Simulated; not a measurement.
# BW: which structure is lowest

Which of 2 starting structures gives the lowest energy for BW? Each is relaxed alike.

Computed with an electronic-structure code (DFT PBE, scalar-relativistic, plane waves, PAW, unless a step's input says otherwise).

1 further run of the same task is left out (it didn't finish).

## (1) The starting structure

It takes space group Pnma (No. 62, orthorhombic). The conventional cell has a = 4.883 Å, b = 2.946 Å, c = 5.492 Å, α = 90.00°, β = 90.00°, γ = 90.00°. Around B (site symmetry m) lie 6 W at 2.14 to 2.22 Å. W (site symmetry m) is surrounded by 6 B at 2.14 to 2.22 Å.

Coordinates:

```xyz
8
Lattice="4.8832 0.0000 0.0000 0.0000 2.9457 0.0000 0.0000 0.0000 5.4922" Properties=species:S:1:pos:R:3 pbc="T T T"
B     4.8588    2.2093    1.0984
B     0.0244    0.7364    4.3938
B     2.4660    0.7364    3.8445
B     2.4172    2.2093    1.6477
W     3.9554    2.2093    3.1306
W     0.9278    0.7364    2.3616
W     3.3694    0.7364    0.3845
W     1.5138    2.2093    5.1077
```

This is candidate A: MnP type (Pnma, No. 62).

## (2) Probe: one point at the start (candidate A)

The input, input.yaml:

```yaml
crystal:
  lattice:
    - [4.8831913255, 0.0, 0.0]
    - [0.0, 2.9456969726, 0.0]
    - [0.0, 0.0, 5.4921976962]
  atoms:
    - { symbol: B, position: [0.995, 0.75, 0.2] }
    - { symbol: B, position: [0.005, 0.25, 0.8] }
    - { symbol: B, position: [0.505, 0.25, 0.7] }
    - { symbol: B, position: [0.495, 0.75, 0.3] }
    - { symbol: W, position: [0.81, 0.75, 0.57] }
    - { symbol: W, position: [0.19, 0.25, 0.43] }
    - { symbol: W, position: [0.69, 0.25, 0.07] }
    - { symbol: W, position: [0.31, 0.75, 0.93] }
basis:
  ecutwfc: 420
kpoints:
  mp_grid: { grid: [4, 6, 4] }
hamiltonian:
  xc: pbe
scf:
  occupations: { method: gaussian, width: 0.1 }
  lower_state_search: "off"
output:
  forces: true
  stress: true
  eigenvalues: true
```

The run is started by

```sh
> dft run input.yaml --threads 1 --pin off --max-ram 2560MiB --backend cpu --events-out ev --progress --plain --runs-dir out
```

Log, shortened:

```text
[...]
SCF converged after 6 iterations
Free energy (F): -42158.416000 eV
[...]
E sigma→0 (E₀):  -42158.405634 eV
Entropy (-TS):   -0.020732 eV (-2.591 meV/atom)
Fermi energy:    22.257113 eV
[...]
--- Forces (eV/Å), atoms counted from 1 ---
  atom   1  B     -0.97881692     0.00000000     0.85797524
  atom   2  B      0.97881692     0.00000000    -0.85797524
  atom   3  B      0.97881692     0.00000000     0.85797524
  atom   4  B     -0.97881692     0.00000000    -0.85797524
  atom   5  W     -4.61069238    -0.00000000     2.41667717
  atom   6  W      4.61069238    -0.00000000    -2.41667717
  atom   7  W      4.61069238     0.00000000     2.41667717
  atom   8  W     -4.61069238     0.00000000    -2.41667717
[...]
--- Stress (GPa, compression-positive) ---
       66.703931       0.000000       0.000000
        0.000000      71.139358      -0.000000
        0.000000      -0.000000      45.293029
  P = ⅓ Tr σ = 61.0454 GPa (610.454 kbar)
--- Band table (eV; the first three rows and the last of 36) ---
[...]
```

Wall time 7 s (1 thread of an Arm CPU, shared host); peak memory 0.37 GiB.

From the probe: pressure 61.0 GPa, largest force 5.21 eV/Å, gap on this mesh none (metal). With stress or forces this large, a rough relaxation on a coarse mesh goes ahead of the careful one.

## (3) Coarse relaxation (candidate A)

input.yaml, as its differences from that of step 2:

```diff
@@ -27 +27,6 @@
   eigenvalues: true
+relax:
+  adjacent_minimum: "off"
+  f_tol: 0.04
+  max_steps: 70
+  cell: { stress_tol: 0.4 }
```

The run is started by

```sh
> dft run input.yaml --threads 1 --pin off --max-ram 2560MiB --backend cpu --events-out ev --progress --plain --runs-dir out
```

Log:

```text
Warning: RAYON_NUM_THREADS=1 ignored (pool sized by the plan → 1); use --threads N
Engine: dft, aarch64-unknown-linux-gnu
Pseudopotentials: kind: paw
Pseudopotential: B, paw, valence charge 3, recommended cutoff 420 eV (normal), B.paw
Pseudopotential: W, paw, valence charge 14, recommended cutoff 420 eV (normal), W.paw
Functional definition: PBE
  parameter kappa = 0.804
  parameter beta = 0.06672455060314922
  exchange = pbe_x(kappa = kappa, mu = beta*pi^2/3)
  correlation = pbe_c(beta = beta)
Crystal: 8 atoms, lattice volume = 79.002 Å³
Basis set: ecut = 420 eV, 1523 PW (Γ), exchange–correlation on 72×40×80 points (8 copies of the dense FFT grid, shifted against one another)
Bands: 42, of which v1, the nominal top of the filled ones, is band 34 counted from 1 (33 counted from 0)
Symmetry: 8 space group operations
Space group: Pnma (ITA 62), of the structure as read, at distance tolerance 4.3e-5 Å
k-points: 36 of 96
Non-local potential: B, projectors of the file, l = 0: 2, l = 1: 2, l = 2: 1
Non-local potential: W, projectors of the file, l = 0: 3, l = 1: 2, l = 2: 2, l = 3: 1
PAW form: soft (Blöchl's): semilocal exchange-correlation on the pseudo side does not see the compensation charge
PAW one-centre angular grid: B, 110 points (default); XC on 64 Gauss nodes
PAW one-centre angular grid: W, 590 points (default); XC on 64 Gauss nodes
Initial density: superposition of atomic densities (neutral atoms: chi_scale 0, normalization atom), corrected by the library's trained network
Initial wavefunctions: pseudopotential atomic-orbital guess
Functional: x = pbe(κ = 0.804, μ = 0.2195149727645171), c = pbe(β = 0.06672455060314922)
SCF iter   1: F=—  HF=-42158.433895 eV  |F-HF|=—  |Δ(HF+E_count)|=         —  Δρ=1.07e-2  dr2=7.64e-2  ethr=1.77e-3  ⟨swp⟩=5.7  Hψ=6070  notcnv=0  defer=4
preconditioner: auto → Kerker (q_TF=auto, 2.661 Å⁻¹)  [metal: Δε(μ)=0.044 eV  Ē_g=7.347 eV  σ=0.100 eV  W_gap=0.24  n_scr=26 (ndim 8)  ℏωp=25.1 eV  f_vac=0.000  D(μ)=4.20/eV (n_scr^D=38)]
SCF iter   2: F=—  HF=-42158.418560 eV  |F-HF|=—  |Δ(HF+E_count)|=   1.53e-2  Δρ=5.33e-3  dr2=1.48e-2  ethr=1.12e-4  ⟨swp⟩=1.3  Hψ=1929  notcnv=0  defer=4
SCF iter   3: F=—  HF=-42158.416096 eV  |F-HF|=—  |Δ(HF+E_count)|=   2.46e-3  Δρ=1.18e-3  dr2=7.57e-4  ethr=2.17e-5  ⟨swp⟩=2.0  Hψ=2081  notcnv=0  defer=4
SCF iter   4: F=—  HF=-42158.416028 eV  |F-HF|=—  |Δ(HF+E_count)|=   6.83e-5  Δρ=1.44e-4  dr2=1.77e-5  ethr=1.11e-6  ⟨swp⟩=2.1  Hψ=2116  notcnv=0  defer=4
SCF iter   5: F=—  HF=-42158.416000 eV  |F-HF|=—  |Δ(HF+E_count)|=   2.74e-5  Δρ=2.95e-5  dr2=6.42e-7  ethr=2.60e-8  ⟨swp⟩=2.2  Hψ=2255  notcnv=0  defer=4
SCF iter   6: F=-42158.416000 eV  HF=-42158.416000 eV  |F-HF|=3.86e-9  |Δ(HF+E_count)|=   9.50e-8  Δρ=5.19e-6  dr2=1.66e-8  ethr=1.47e-10  ⟨swp⟩=9.9  Hψ=6723  notcnv=0
SCF 1 converged in 6 iterations: F = -42158.416000 eV  dr2 = 1.66e-8
relax step   1: F+E_penalty+E_count = -42158.41600012 eV  Δ(F+E_penalty+E_count) = +0.000e0 eV  max|allowed force component| = 4.611e0 eV/Å  Δτ_max = 0.0000 Å  P = +61.045 GPa  Ω = 79.002 Å³  (6 SCF iters, dr2 threshold 1.00e-7 eV, accepted)
Crystal: 8 atoms, lattice volume = 87.565 Å³
Basis set: ecut = 420 eV, 1709 PW (Γ), exchange–correlation on 72×40×80 points (8 copies of the dense FFT grid, shifted against one another)
Initial density: handed on by an earlier stage of this run
Initial wavefunctions: those handed on with the density
iter 1 solved again at ethr=2.50e-4 eV; its pass at ethr=3.10e-3 eV (dr2=1.70e-1 eV) is discarded
SCF iter   1: F=—  HF=-42162.025091 eV  |F-HF|=—  |Δ(HF+E_count)|=         —  Δρ=1.69e-2  dr2=1.70e-1  ethr=2.50e-4  ⟨swp⟩=1.0  Hψ=7854  notcnv=0
preconditioner: auto → Kerker (q_TF=auto, 2.616 Å⁻¹)  [metal: Δε(μ)=0.023 eV  Ē_g=6.648 eV  σ=0.100 eV  W_gap=0.13  n_scr=26 (ndim 8)  ℏωp=23.8 eV  f_vac=0.000  D(μ)=3.98/eV (n_scr^D=38)]
SCF iter   2: F=—  HF=-42162.000785 eV  |F-HF|=—  |Δ(HF+E_count)|=   2.43e-2  Δρ=9.88e-3  dr2=6.31e-2  ethr=2.49e-4  ⟨swp⟩=1.0  Hψ=1512  notcnv=0
SCF iter   3: F=—  HF=-42161.985372 eV  |F-HF|=—  |Δ(HF+E_count)|=   1.54e-2  Δρ=9.63e-4  dr2=9.55e-4  ethr=9.28e-5  ⟨swp⟩=2.0  Hψ=2155  notcnv=0
SCF iter   4: F=—  HF=-42161.985162 eV  |F-HF|=—  |Δ(HF+E_count)|=   2.10e-4  Δρ=2.06e-4  dr2=2.40e-5  ethr=1.41e-6  ⟨swp⟩=2.0  Hψ=2160  notcnv=0
SCF iter   5: F=—  HF=-42161.985275 eV  |F-HF|=—  |Δ(HF+E_count)|=   1.13e-4  Δρ=3.84e-5  dr2=1.32e-6  ethr=3.53e-8  ⟨swp⟩=2.4  Hψ=2489  notcnv=0
SCF iter   6: F=-42161.985275 eV  HF=-42161.985275 eV  |F-HF|=5.95e-9  |Δ(HF+E_count)|=   1.29e-7  Δρ=6.24e-6  dr2=2.76e-8  ethr=1.18e-9  ⟨swp⟩=5.8  Hψ=5906  notcnv=0
SCF 2 converged in 6 iterations: F = -42161.985275 eV  dr2 = 2.76e-8
relax step   2: F+E_penalty+E_count = -42161.98527505 eV  Δ(F+E_penalty+E_count) = -3.569e0 eV  max|allowed force component| = 1.921e0 eV/Å  Δτ_max = 0.0950 Å  P = +10.465 GPa  Ω = 87.565 Å³  energy of the carried Pulay correction = -1.026e-2 eV  (6 SCF iters, dr2 threshold 8.00e-7 eV, accepted)
Crystal: 8 atoms, lattice volume = 90.365 Å³
Basis set: ecut = 420 eV, 1777 PW (Γ), exchange–correlation on 72×40×80 points (8 copies of the dense FFT grid, shifted against one another)
iter 1 solved again at ethr=1.77e-4 eV; its pass at ethr=3.10e-3 eV (dr2=1.20e-1 eV) is discarded
SCF iter   1: F=—  HF=-42163.234274 eV  |F-HF|=—  |Δ(HF+E_count)|=         —  Δρ=1.49e-2  dr2=1.20e-1  ethr=1.77e-4  ⟨swp⟩=1.0  Hψ=8049  notcnv=0
preconditioner: auto → Kerker (q_TF=auto, 2.602 Å⁻¹)  [metal: Δε(μ)=0.049 eV  Ē_g=6.592 eV  σ=0.100 eV  W_gap=0.26  n_scr=34 (ndim 8)  ℏωp=23.4 eV  f_vac=0.000  D(μ)=3.86/eV (n_scr^D=38)]
SCF iter   2: F=—  HF=-42163.219354 eV  |F-HF|=—  |Δ(HF+E_count)|=   1.49e-2  Δρ=8.69e-3  dr2=4.44e-2  ethr=1.77e-4  ⟨swp⟩=1.0  Hψ=1512  notcnv=0
SCF iter   3: F=—  HF=-42163.210163 eV  |F-HF|=—  |Δ(HF+E_count)|=   9.19e-3  Δρ=7.57e-4  dr2=3.75e-4  ethr=6.52e-5  ⟨swp⟩=2.1  Hψ=2092  notcnv=0
SCF iter   4: F=—  HF=-42163.210354 eV  |F-HF|=—  |Δ(HF+E_count)|=   1.90e-4  Δρ=1.47e-4  dr2=1.35e-5  ethr=5.51e-7  ⟨swp⟩=2.3  Hψ=2434  notcnv=0
iter 5 did not close the SCF: its close was put off for the readings that it lacked (scf_convergence_deferred on its scf_iter line)
SCF iter   5: F=-42163.210353 eV  HF=-42163.210354 eV  |F-HF|=9.94e-8  |Δ(HF+E_count)|=   3.35e-8  Δρ=2.72e-5  dr2=5.39e-7  ethr=1.99e-8  ⟨swp⟩=2.3  Hψ=2407  notcnv=0
SCF iter   6: F=-42163.210354 eV  HF=-42163.210354 eV  |F-HF|=5.52e-9  |Δ(HF+E_count)|=   2.17e-8  Δρ=4.63e-6  dr2=1.99e-8  ethr=7.92e-10  ⟨swp⟩=3.6  Hψ=6221  notcnv=0
SCF 3 converged in 6 iterations: F = -42163.210354 eV  dr2 = 1.99e-8
relax step   3: F+E_penalty+E_count = -42163.21035354 eV  Δ(F+E_penalty+E_count) = -1.225e0 eV  max|allowed force component| = 9.707e-1 eV/Å  Δτ_max = 0.1009 Å  P = -1.916 GPa  Ω = 90.365 Å³  energy of the carried Pulay correction = -1.339e-2 eV  (6 SCF iters, dr2 threshold 8.00e-7 eV, accepted)
[... 11 lines left out ...]
relax step   4: F+E_penalty+E_count = -42163.80649895 eV  Δ(F+E_penalty+E_count) = -5.961e-1 eV  max|allowed force component| = 2.386e-1 eV/Å  Δτ_max = 0.1382 Å  P = -4.478 GPa  Ω = 90.936 Å³  energy of the carried Pulay correction = -1.401e-2 eV  (6 SCF iters, dr2 threshold 8.00e-7 eV, accepted)
[... 12 lines left out ...]
relax step   5: F+E_penalty+E_count = -42163.84667889 eV  Δ(F+E_penalty+E_count) = -4.018e-2 eV  max|allowed force component| = 1.012e-1 eV/Å  Δτ_max = 0.0174 Å  P = +0.406 GPa  Ω = 89.393 Å³  energy of the carried Pulay correction = -1.231e-2 eV  (6 SCF iters, dr2 threshold 8.00e-7 eV, accepted)
[... 14 lines left out ...]
relax step   6: F+E_penalty+E_count = -42163.85020360 eV  Δ(F+E_penalty+E_count) = -3.525e-3 eV  max|allowed force component| = 3.344e-2 eV/Å  Δτ_max = 0.0045 Å  P = +0.067 GPa  Ω = 89.495 Å³  energy of the carried Pulay correction = -1.243e-2 eV  (6 SCF iters, dr2 threshold 8.00e-7 eV, accepted)
[... 11 lines left out ...]
relax step   7: F+E_penalty+E_count = -42163.85041963 eV  Δ(F+E_penalty+E_count) = -2.160e-4 eV  max|allowed force component| = 9.176e-3 eV/Å  Δτ_max = 0.0021 Å  P = +0.010 GPa  Ω = 89.510 Å³  energy of the carried Pulay correction = -1.244e-2 eV  (6 SCF iters, accepted)
[... 12 lines left out ...]
relax step   8: F+E_penalty+E_count = -42163.87617878 eV  Δ(F+E_penalty+E_count) = -2.576e-2 eV  max|allowed force component| = 9.174e-3 eV/Å  Δτ_max = 0.0000 Å  P = +0.224 GPa  Ω = 89.510 Å³  stress off target by 4.65e-1 GPa  SCF on the basis re-selected at this cell (its energy is not comparable with the rows above)  (6 SCF iters)
[... 14 lines left out ...]
relax step   9: F+E_penalty+E_count = -42163.87628324 eV  Δ(F+E_penalty+E_count) = -1.045e-4 eV  max|allowed force component| = 5.131e-3 eV/Å  Δτ_max = 0.0010 Å  P = +0.005 GPa  Ω = 89.576 Å³  energy of the carried Pulay correction = -6.396e-5 eV  (6 SCF iters, dr2 threshold 5.41e-7 eV, accepted)
iter 1 solved again at ethr=6.03e-9 eV; its pass at ethr=3.10e-3 eV (dr2=4.10e-6 eV) is discarded
SCF iter   1: F=—  HF=-42163.876377 eV  |F-HF|=—  |Δ(HF+E_count)|=         —  Δρ=3.52e-5  dr2=2.54e-8  ethr=6.03e-9  ⟨swp⟩=4.0  Hψ=11081  notcnv=0
preconditioner: auto → Kerker (q_TF=auto, 2.606 Å⁻¹)  [metal: Δε(μ)=0.063 eV  Ē_g=6.739 eV  σ=0.100 eV  W_gap=0.33  n_scr=32 (ndim 8)  ℏωp=23.5 eV  f_vac=0.000  D(μ)=2.47/eV (n_scr^D=16)]
SCF iter   2: F=—  HF=-42163.876368 eV  |F-HF|=—  |Δ(HF+E_count)|=   9.48e-6  Δρ=1.79e-5  dr2=6.68e-9  ethr=3.74e-11  ⟨swp⟩=2.1  Hψ=2592  notcnv=0
iter 3 did not close the SCF: its close was put off for the readings that it lacked (scf_convergence_deferred on its scf_iter line)
SCF iter   3: F=-42163.876368 eV  HF=-42163.876368 eV  |F-HF|=7.28e-12  |Δ(HF+E_count)|=   5.99e-7  Δρ=2.89e-7  dr2=2.47e-11  ethr=9.83e-12  ⟨swp⟩=1.0  Hψ=1512  notcnv=0
iter 4 did not close the SCF: its close was put off for the readings that it lacked (scf_convergence_deferred on its scf_iter line)
SCF iter   4: F=-42163.876368 eV  HF=-42163.876368 eV  |F-HF|=1.46e-11  |Δ(HF+E_count)|=  1.46e-11  Δρ=1.16e-7  dr2=2.38e-12  ethr=1.00e-12  ⟨swp⟩=1.0  Hψ=1512  notcnv=0
iter 5 did not close the SCF: its close was put off for the readings that it lacked (scf_convergence_deferred on its scf_iter line)
SCF iter   5: F=-42163.876368 eV  HF=-42163.876368 eV  |F-HF|=2.18e-11  |Δ(HF+E_count)|=  2.91e-11  Δρ=3.03e-8  dr2=4.43e-13  ethr=1.00e-12  ⟨swp⟩=1.0  Hψ=1512  notcnv=0
iter 6 did not close the SCF: its close was put off for the readings that it lacked (scf_convergence_deferred on its scf_iter line)
SCF iter   6: F=-42163.876368 eV  HF=-42163.876368 eV  |F-HF|=1.46e-11  |Δ(HF+E_count)|=  1.46e-11  Δρ=3.53e-9  dr2=1.01e-14  ethr=1.00e-12  ⟨swp⟩=1.0  Hψ=1512  notcnv=0
SCF iter   7: F=-42163.876368 eV  HF=-42163.876368 eV  |F-HF|=2.18e-11  |Δ(HF+E_count)|=  7.28e-12  Δρ=1.41e-9  dr2=2.51e-15  ethr=1.00e-12  ⟨swp⟩=1.4  Hψ=3254  notcnv=0
SCF 10 converged in 7 iterations: F = -42163.876368 eV  dr2 = 2.51e-15
relax step  10: F+E_penalty+E_count = -42163.87636837 eV  Δ(F+E_penalty+E_count) = -8.512e-5 eV  max|allowed force component| = 5.131e-3 eV/Å  Δτ_max = 0.0000 Å  P = +0.005 GPa  Ω = 89.576 Å³  stress off target by 4.18e-2 GPa  SCF on the basis re-selected at this cell (its energy is not comparable with the rows above)  (7 SCF iters)
basis re-selected at this cell: Δ(F+E_penalty+E_count) = -8.512e-5 eV, ΔP = -0.000 GPa vs the last step (what re-selecting the basis moved, of the pressure what is left beyond the Pulay correction that the steps carried, after the strain that the cell walked since its last selection, with what the two solves' SCF thresholds leave and, on support functions, any second-order correction that the steps lacked; it is no measure of the basis error at this ecutwfc). This SCF's stress stands 4.18e-2 GPa from its target on what of the cell is left free (relax.cell.stress_tol is 4.00e-1 GPa) and its largest allowed force component is 5.13e-3 eV/Å (relax.f_tol is 4.00e-2 eV/Å): within both
SCF converged after 7 iterations
Free energy (F): -42163.876368 eV
Harris-Foulkes:  -42163.876368 eV  (|F-HF|=2.18e-11)
Internal energy: -42163.863994 eV  (E = F + TS)
E sigma→0 (E₀):  -42163.870181 eV
Entropy (-TS):   -0.012374 eV (-1.547 meV/atom)
Fermi energy:    19.721797 eV
--- Per-component energies (eV) ---
  E_band       = -372.487189
  E_kinetic    = 2001.664808
  E_local      = -2834.629280  (includes V_loc(G=0)·N_el)
  E_nonlocal   = 47.717620
  E_hartree    = 1018.049890
  E_xc         = -1199.243719
  E_vxc        = -1111.614702  (∫ρ·V_xc dr)
  E_paw        = -34564.812671  (= ΣΔE_a)
  E_vpaw       = -511.725119  (= ΣTr[D̂ρ^β])
  E_aug_tail   = -0.000295  (compensation charges beyond the density's cutoff)
  E_ewald      = -6632.610347
  E_smearing   = -0.012374  (= −TS)
  E_closure    = 0.000000  (closes the sum)
  Σ components = -42163.876368   (vs F -42163.876368, Δ=0.00e0)
--- Forces (eV/Å), atoms counted from 1 ---
  atom   1  B     -0.00130731    -0.00000000    -0.00513086
  atom   2  B      0.00130731     0.00000000     0.00513086
  atom   3  B      0.00130731    -0.00000000    -0.00513086
  atom   4  B     -0.00130731     0.00000000     0.00513086
  atom   5  W      0.00115790    -0.00000000     0.00029458
  atom   6  W     -0.00115790     0.00000000    -0.00029458
  atom   7  W     -0.00115790    -0.00000000     0.00029458
  atom   8  W      0.00115790     0.00000000    -0.00029458
  max |Σ_I F_I| component: 8.47e-22 eV/Å
--- Stress (GPa, compression-positive) ---
        0.041838       0.000000       0.000000
        0.000000      -0.014492       0.000000
        0.000000       0.000000      -0.013576
  P = ⅓ Tr σ = 0.0046 GPa (0.046 kbar)
--- Band table (eV; the first three rows and the last of 36) ---
  k-point 0: bands = ["-54.9010", "-54.8737", "-54.8608", "-54.8548", "-19.4665", "-19.3776", "-19.2555", "-19.2349", "-19.2258", "-19.1298", "-19.1278", "-19.0550", "-19.0408", "-19.0275", "-19.0170", "-18.8738", "6.8905", "10.2430", "11.3540", "11.7621", "12.1190", "14.1695", "14.5797", "14.6238", "14.9109", "14.9690", "15.4525", "15.6236", "17.8929", "18.0528", "18.0603", "18.1058", "18.1137", "18.1231", "18.1740", "18.4195", "21.0589", "21.3885", "21.7489", "21.7749", "21.9744", "22.2723"]
  k-point 1: bands = ["-54.8979", "-54.8795", "-54.8581", "-54.8548", "-19.4417", "-19.3419", "-19.2834", "-19.2213", "-19.2208", "-19.1666", "-19.1459", "-19.0526", "-19.0374", "-19.0271", "-19.0061", "-18.8898", "7.2445", "9.4732", "11.7131", "12.2297", "12.3589", "13.7937", "14.1580", "14.4464", "14.8540", "15.2254", "15.6048", "15.7542", "16.6120", "16.8627", "17.3429", "17.3907", "18.3846", "18.8988", "19.5288", "19.7787", "20.5290", "20.7580", "21.7061", "22.2170", "22.6039", "22.7593"]
  k-point 2: bands = ["-54.8896", "-54.8896", "-54.8556", "-54.8556", "-19.3740", "-19.3740", "-19.2549", "-19.2549", "-19.1852", "-19.1852", "-19.1377", "-19.1377", "-19.0305", "-19.0305", "-18.9366", "-18.9366", "8.2121", "8.2121", "12.4946", "12.4946", "13.0087", "13.0087", "13.6739", "13.6739", "15.5319", "15.5319", "16.1122", "16.1122", "16.1476", "16.1476", "16.2510", "16.2510", "19.3068", "19.3068", "19.8358", "19.8358", "20.8631", "20.8631", "21.5190", "21.5190", "23.3792", "23.3792"]
  k-point 35: bands = ["-54.8677", "-54.8677", "-54.8677", "-54.8677", "-19.4283", "-19.4283", "-19.4283", "-19.4283", "-19.1322", "-19.1322", "-19.1322", "-19.1322", "-19.0246", "-19.0246", "-19.0246", "-19.0246", "10.3915", "10.3915", "10.3915", "10.3915", "14.5283", "14.5283", "14.5283", "14.5283", "15.5175", "15.5175", "15.5175", "15.5175", "16.2167", "16.2167", "16.2167", "16.2167", "20.5640", "20.5640", "20.5640", "20.5640", "20.6336", "20.6336", "20.6336", "20.6336", "21.7912", "21.7912"]
--- Relaxed structure (8 steps of the walk, 8 accepted, 2 SCFs on fresh bases) ---
  F+E_penalty+E_count = -42163.87636837 eV   max|allowed force component| = 5.131e-3 eV/Å   (the final SCF, on the basis selected at the relaxed cell)
  cell:  # Å, volume = 89.5761 Å³
    - [4.753819065717102, -2.7397330511760692e-34, 1.8629883093942793e-33]
    - [-1.6526944812581474e-34, 3.312665000359832, 2.9087422870143393e-33]
    - [-2.4652080245537965e-34, 5.423296366251517e-33, 5.6881620265848865]
  atoms:
    - { symbol: B, position: [1.000042159447339, 0.75, 0.25007884942650715] }
    - { symbol: B, position: [-4.2159447339190424e-5, 0.25, 0.7499211505734928] }
    - { symbol: B, position: [0.4999578405526608, 0.25, 0.7500788494265073] }
    - { symbol: B, position: [0.5000421594473393, 0.75, 0.24992115057349287] }
    - { symbol: W, position: [0.7499424873272709, 0.75, 0.5851848949274927] }
    - { symbol: W, position: [0.25005751267272924, 0.25, 0.41481510507250724] }
    - { symbol: W, position: [0.7500575126727291, 0.25, 0.08518489492749272] }
    - { symbol: W, position: [0.24994248732727073, 0.75, 0.9148151050725073] }
```

Wall time 89 s (1 thread of an Arm CPU, shared host); peak memory 0.41 GiB.

Relaxation path:

```
step  E - E(step 1) (eV/cell)  largest force component (eV/Å)  pressure (GPa)  volume (Å³)
   1                   0.0000                          4.6107           61.05        79.00
   2                  -3.5693                          1.9215           10.46        87.56
   3                  -4.7944                          0.9707           -1.92        90.37
   4                  -5.3905                          0.2386           -4.48        90.94
   5                  -5.4307                          0.1012            0.41        89.39
   6                  -5.4342                          0.0334            0.07        89.49
   7                  -5.4344                          0.0092            0.01        89.51
   8                  -5.4602                          0.0092            0.22        89.51
   9                  -5.4603                          0.0051            0.00        89.58
  10                  -5.4604                          0.0051            0.00        89.58
```

Step 1 is the start. Steps 8, 10 each repeat the geometry before them on a plane-wave basis chosen anew, so the energy can jump there without any move.

|  | before | after | change |
| --- | --- | --- | --- |
| a (Å) | 4.883 | 4.754 | -2.6 % |
| b (Å) | 2.946 | 3.313 | +12.5 % |
| c (Å) | 5.492 | 5.688 | +3.6 % |
| volume (Å³/atom) | 9.88 | 11.20 | +13.4 % |
| shortest distance (Å) | 2.137 | 2.244 | +5.0 % |
| space group (0.01 Å) | Pnma | Cmcm | changed |

The run keeps the 8 symmetry operations of the start, so it could not have lowered the symmetry.

(Continued in part 2 of 4.)
